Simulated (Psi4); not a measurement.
# BrH (hydrogen bromide): MP3/aug-cc-pV(D+d)Z (density fitting for correlation, cachelevel 1)

We compute a single-point energy of BrH (hydrogen bromide). Input form: an ASE script.

The results are computed with Psi4 1.11.

### 1 The structure to begin with

BrH has 2 atoms, charge 0, and is taken as a singlet. As SMILES, `Br`. Geometry: relaxed at GFN2-xTB.

Bond lengths: Br1–H2 1.401 Å.

### 2 A single-point energy at MP3/aug-cc-pV(D+d)Z (density fitting for correlation, cachelevel 1)

Contents of run_ase.py:

```python
import numpy as np
from ase.calculators.psi4 import Psi4
from ase import Atoms

a = Atoms(['Br', 'H'], positions=[
    [-0.594900, 0.214950, -0.300840],
    [0.594900, -0.214950, 0.300840],
])
calc = Psi4(atoms=a, method='mp3', basis='aug-cc-pV(D+d)Z', memory='1600MB', num_threads=1, charge=0, multiplicity=1, label='calc')
calc.psi4.set_options({'scf_type': 'pk', 'freeze_core': True, 'mp_type': 'df', 'cachelevel': 1})
a.calc = calc

print(f'energy: {a.get_potential_energy():.6f} eV')
```

Command:

```console
$ python run_ase.py
```

calc.dat:

```text
=> Loading Basis Set <=

    Name: AUG-CC-PV(D+D)Z
    Role: ORBITAL
    Keyword: BASIS

         ---------------------------------------------------------
                                   SCF
                              RHF Reference
                        1 Threads,   1525 MiB Core
         ---------------------------------------------------------

  ==> Geometry <==

    Molecular point group: c1
    Full point group: C_inf_v

    Geometry (in Angstrom), charge = 0, multiplicity = 1:

       Center              X                  Y                   Z               Mass
    ------------   -----------------  -----------------  -----------------  -----------------
         BR          -0.015002724813     0.005420802990    -0.007586854484    78.918337600000
         H            1.174797275187    -0.424479197010     0.594093145516     1.007825032230

  Running in c1 symmetry.

  Rotational constants: A = ************  B =      8.63222  C =      8.63222 [cm^-1]
  Rotational constants: A = ************  B = 258787.30682  C = 258787.30682 [MHz]
  Nuclear repulsion =   13.221146466516117

  Charge       = 0
  Multiplicity = 1
  Electrons    = 36
  Nalpha       = 18
  Nbeta        = 18

  ==> Algorithm <==

  SCF Algorithm Type is PK.
  DIIS enabled.
  MOM disabled.
  Fractional occupation disabled.
  Guess Type is SAD.
  Energy threshold   = 1.00e-08
  Density threshold  = 1.00e-08
  Integral threshold = 1.00e-12

  ==> Primary Basis <==

  Basis Set: AUG-CC-PV(D+D)Z
    Blend: AUG-CC-PV(D+D)Z
    Number of shells: 19
    Number of basis functions: 45
    Number of Cartesian functions: 48
    Spherical Harmonics?: true
    Max angular momentum: 2

  ==> Integral Setup <==

  Using in-core PK algorithm.
   Calculation information:
      Number of atoms:                   2
      Number of AO shells:              19
      Number of primitives:            100
      Number of atomic orbitals:        48
      Number of basis functions:        45

      Integral cutoff                 1.00e-12
      Number of threads:                 1

  Performing in-core PK
  Using 1072260 doubles for integral storage.
  We computed 18145 shell quartets total.
  Whereas there are 18145 unique shell quartets.

  ==> DiskJK: Disk-Based J/K Matrices <==

    J tasked:                  Yes
    K tasked:                  Yes
    wK tasked:                  No
    Memory [MiB]:             1144
    Schwarz Cutoff:          1E-12

  Minimum eigenvalue in the overlap matrix is 1.6274960537E-03.
  Reciprocal condition number of the overlap matrix is 3.9371017015E-04.
    Using symmetric orthogonalization.

  ==> Pre-Iterations <==

  SCF Guess: Superposition of Atomic Densities via on-the-fly atomic UHF (no occupation information).

   -------------------------
    Irrep   Nso     Nmo
   -------------------------
     A         45      45
   -------------------------
    Total      45      45
   -------------------------

  ==> Iterations <==

                        Total Energy        Delta E     RMS |[F,P]|

   @RHF iter SAD: -2571.21996394257076   -2.57122e+03   0.00000e+00
   @RHF iter   1: -2572.85986713027205   -1.63990e+00   1.21685e-02 ADIIS/DIIS
   @RHF iter   2: -2572.96067564227133   -1.00809e-01   4.10709e-03 ADIIS/DIIS
   @RHF iter   3: -2572.97338649350104   -1.27109e-02   3.30151e-04 ADIIS/DIIS
   @RHF iter   4: -2572.97369967364148   -3.13180e-04   9.72499e-05 DIIS
   @RHF iter   5: -2572.97373076501253   -3.10914e-05   2.20691e-05 DIIS
   @RHF iter   6: -2572.97373252803027   -1.76302e-06   3.28857e-06 DIIS
   @RHF iter   7: -2572.97373256642459   -3.83943e-08   4.02052e-07 DIIS
   @RHF iter   8: -2572.97373256692572   -5.01132e-10   6.90240e-08 DIIS
   @RHF iter   9: -2572.97373256693845   -1.27329e-11   7.93531e-09 DIIS
  Energy and wave function converged.

  ==> Post-Iterations <==

    Orbital Energies [Eh]
    ---------------------

    Doubly Occupied:

       1A   -490.084255     2A    -65.220680     3A    -58.577463
       4A    -58.576234     5A    -58.576234     6A     -9.871861
       7A     -7.484901     8A     -7.476500     9A     -7.476500
      10A     -3.222293    11A     -3.217719    12A     -3.217719
      13A     -3.208254    14A     -3.208254    15A     -1.039930
      16A     -0.586949    17A     -0.435786    18A     -0.435786

    Virtual:

      19A      0.035385    20A      0.109198    21A      0.125292
      22A      0.125292    23A      0.164414    24A      0.197607
      25A      0.299550    26A      0.299550    27A      0.400003
      28A      0.400003    29A      0.456134    30A      0.545795
      31A      0.545795    32A      0.568820    33A      0.826447
      34A      0.866978    35A      0.866978    36A      0.901051
      37A      1.197820    38A      1.197820    39A      1.200350
      40A      1.200350    41A      1.326954    42A      1.439093
      43A      1.822387    44A      1.822387    45A      2.270780

    Final Occupation by Irrep:
              A
    DOCC [    18 ]
    NA   [    18 ]
    NB   [    18 ]

  @RHF Final Energy: -2572.97373256693845

   => Energetics <=

    Nuclear Repulsion Energy =             13.2211464665161174
    One-Electron Energy =               -3608.5551191275067140
    Two-Electron Energy =                1022.3602400940520738
    Total Energy =                      -2572.9737325669384518

Computation Completed

Properties will be evaluated at   0.000000,   0.000000,   0.000000 [a0]

Properties computed using the SCF density matrix

 Multipole Moments:

 ------------------------------------------------------------------------------------
     Multipole            Electronic (a.u.)      Nuclear  (a.u.)        Total (a.u.)
 ------------------------------------------------------------------------------------

 L = 1.  Multiply by 2.5417464519 to convert [e a0] to [Debye]
 Dipole X            :         -0.8992272            1.2277587            0.3285315
 Dipole Y            :          0.3249099           -0.4436153           -0.1187054
 Dipole Z            :         -0.4547378            0.6208756            0.1661379
 Magnitude           :                                                    0.3868148

 ------------------------------------------------------------------------------------

	total time  =          1 seconds =       0.02 minutes
  Constructing Basis Sets for DFOCC...

   => Loading Basis Set <=

    Name: (AUG-CC-PV(D+D)Z AUX)
    Role: JKFIT
    Keyword: DF_BASIS_SCF

   => Loading Basis Set <=

    Name: (AUG-CC-PV(D+D)Z AUX)
    Role: RIFIT
    Keyword: DF_BASIS_CC

  Module DFOCC Options:
  ----------------------------------------------------------------------------
  ACTIVE                        => (empty)
  BASIS_RELATIVISTIC            => (empty)
  BENCH                         => (empty)
  CC_DIIS_MAX_VECS              => (empty)
  CC_DIIS_MIN_VECS              => (empty)
  CC_LAMBDA                     => (empty)
  CC_MAXITER                    => (empty)
  CC_TYPE                       => (empty)
  CHOLESKY                      => FALSE           !
  CHOLESKY_TOLERANCE            => (empty)
  CI_TYPE                       => (empty)
  COMPUT_S2                     => (empty)
  CUBEPROP_BASIS_FUNCTIONS      => (empty)
  CUBEPROP_FILEPATH             => (empty)
  CUBEPROP_ISOCONTOUR_THRESHOLD => (empty)
  CUBEPROP_ORBITALS             => (empty)
  CUBEPROP_TASKS                => (empty)
  CUBIC_BASIS_TOLERANCE         => (empty)
  CUBIC_BLOCK_MAX_POINTS        => (empty)
  CUBIC_GRID_OVERAGE            => (empty)
  CUBIC_GRID_SPACING            => (empty)
  CUTOFF                        => (empty)
  DDX                           => (empty)
  DEBUG                         => (empty)
  DERTYPE                       => (empty)
  DF_BASIS_CC                   => (empty)
  DIE_IF_NOT_CONVERGED          => (empty)
  DKH_ORDER                     => (empty)
  DOCC                          => (empty)
  DO_DIIS                       => (empty)
  DO_LEVEL_SHIFT                => (empty)
  DO_SCS                        => FALSE           !
  DO_SOS                        => FALSE           !
  E3_SCALE                      => (empty)
  EKT_IP                        => (empty)
  EXTERNAL_POTENTIAL_SYMMETRY   => (empty)
  E_CONVERGENCE                 => 1e-06           !
  FREEZE_CORE                   => 1               !
  FREEZE_CORE_POLICY            => (empty)
  FROZEN_DOCC                   => (empty)
  FROZEN_UOCC                   => (empty)
  HESS_TYPE                     => (empty)
  INTEGRAL_CUTOFF               => (empty)
  INTEGRAL_PACKAGE              => (empty)
  LEVEL_SHIFT                   => (empty)
  LINEQ_SOLVER                  => (empty)
  LITERAL_CFOUR                 => (empty)
  LS_THC_BASIS_TOLERANCE        => (empty)
  LS_THC_DF                     => (empty)
  LS_THC_PRUNING_SCHEME         => (empty)
  LS_THC_RADIAL_POINTS          => (empty)
  LS_THC_SPHERICAL_POINTS       => (empty)
  LS_THC_S_EPSILON              => (empty)
  LS_THC_WEIGHTS_TOLERANCE      => (empty)
  MAT_NUM_COLUMN_PRINT          => (empty)
  MAX_MOGRAD_CONVERGENCE        => (empty)
  MAX_RADIAL_MOMENT             => (empty)
  MBIS_D_CONVERGENCE            => (empty)
  MBIS_MAXITER                  => (empty)
  MBIS_PRUNING_SCHEME           => (empty)
  MBIS_RADIAL_POINTS            => (empty)
  MBIS_SPHERICAL_POINTS         => (empty)
  MOLDEN_WITH_VIRTUAL           => (empty)
  MOLDEN_WRITE                  => (empty)
  MO_DIIS_NUM_VECS              => (empty)
  MO_MAXITER                    => (empty)
  MO_STEP_MAX                   => (empty)
  MP2_AMP_TYPE                  => (empty)
  MP2_OS_SCALE                  => (empty)
  MP2_SOS_SCALE                 => (empty)
  MP2_SOS_SCALE2                => (empty)
  MP2_SS_SCALE                  => (empty)
  MP2_TYPE                      => (empty)
  MP_TYPE                       => DF              !
  NAT_ORBS                      => FALSE           !
  NUM_FROZEN_DOCC               => (empty)
  NUM_FROZEN_UOCC               => (empty)
  NUM_GPUS                      => (empty)
  OCC_ORBS_PRINT                => (empty)
  OEPROP                        => (empty)
  OO_SCALE                      => (empty)
  OPT_METHOD                    => (empty)
  ORBITAL_OPTIMIZER_PACKAGE     => (empty)
  ORB_OPT                       => FALSE           !
  ORB_RESP_SOLVER               => (empty)
  ORTH_TYPE                     => (empty)
  PARENT_SYMMETRY               => (empty)
  PCG_BETA_TYPE                 => (empty)
  PCG_CONVERGENCE               => (empty)
  PCG_MAXITER                   => (empty)
  PCM                           => (empty)
  PE                            => (empty)
  PPL_TYPE                      => (empty)
  PRINT                         => (empty)
  PRINT_NOONS                   => (empty)
  PROPERTIES                    => (empty)
  PROPERTIES_ORIGIN             => (empty)
  PUREAM                        => (empty)
  QCHF                          => (empty)
  QC_MODULE                     => (empty)
  RAS1                          => (empty)
  RAS2                          => (empty)
  RAS3                          => (empty)
  RAS4                          => (empty)
  READ_SCF_3INDEX               => (empty)
  REGULARIZATION                => (empty)
  REG_PARAM                     => (empty)
  RELATIVISTIC                  => (empty)
  REMP_A                        => (empty)
  RESTRICTED_DOCC               => (empty)
  RESTRICTED_UOCC               => (empty)
  RMS_MOGRAD_CONVERGENCE        => (empty)
  R_CONVERGENCE                 => (empty)
  SCF_TYPE                      => PK              !
  SCREENING                     => (empty)
  SCS_TYPE                      => (empty)
  SOCC                          => (empty)
  SOS_TYPE                      => (empty)
  TRIPLES_IABC_TYPE             => (empty)
  WFN                           => (empty)
  WFN_TYPE                      => DF-OMP3         !
  WRITER_FILE_LABEL             => (empty)
  ZORA_BASIS_TOLERANCE          => (empty)
  ZORA_NR_DEBUG                 => (empty)
  ZORA_PRUNING_SCHEME           => (empty)
  ZORA_RADIAL_POINTS            => (empty)
  ZORA_SPHERICAL_POINTS         => (empty)

	For this residual convergence, default PCG convergence is:     1.00e-07
	For this energy convergence, default residual convergence is:     3.16e-07

 ==============================================================================
 ==============================================================================
 ==============================================================================

                     DF-MP3

 ==============================================================================
 ==============================================================================
 ==============================================================================

	MO spaces...

	 FC   OCC   VIR   FV
	----------------------
	  9    9    27    0

	Number of basis functions in the DF-CC basis: 153

	Total memory requirement for DF+CC int:      3.03 MB

	Computing DF-MP2 energy ...
	=======================================================================
	Nuclear Repulsion Energy (a.u.)    :    13.22114646651612
	DF-HF Energy (a.u.)                : -2572.97373256693845
	REF Energy (a.u.)                  : -2572.97373256693845
	DF-MP2 Correlation Energy (a.u.)   :    -0.15074001986169
	DF-MP2 Total Energy (a.u.)         : -2573.12447258680004
	=======================================================================

	=======================================================================
	================ MP3 FINAL RESULTS ====================================
	=======================================================================
	Nuclear Repulsion Energy (a.u.)    :    13.22114646651612
	SCF Energy (a.u.)                  : -2572.97373256693845
	REF Energy (a.u.)                  : -2572.97373256693845
	3rd Order Energy (a.u.)            :    -0.01318443815308
	DF-MP2.5 Correlation Energy (a.u.) :    -0.15733223893812
	DF-MP2.5 Total Energy (a.u.)       : -2573.13106480587658
	DF-MP3 Correlation Energy (a.u.)   :    -0.16392445801467
	DF-MP3 Total Energy (a.u.)         : -2573.13765702495311
	=======================================================================

	total time  =          1 seconds =       0.02 minutes
```

Standard output:

```text
energy: -70018.642079 eV
```

It took 2.8 s on 1 thread of INTEL XEON PLATINUM 8581C at 2.30GHz (Emerald Rapids), shared host; peak memory 0.42 GiB.

### 3 Summary of results

Level: MP3/aug-cc-pV(D+d)Z (density fitting for correlation, cachelevel 1), 9 core orbitals frozen.

```
                                   quantity           value
                               total energy  -2573.13766 Eh
        HOMO energy (Hartree–Fock orbitals)       -11.86 eV
        LUMO energy (Hartree–Fock orbitals)         0.96 eV
      HOMO–LUMO gap (Hartree–Fock orbitals)        12.82 eV
correlation energy (9 core orbitals frozen)      -163.9 mEh
```
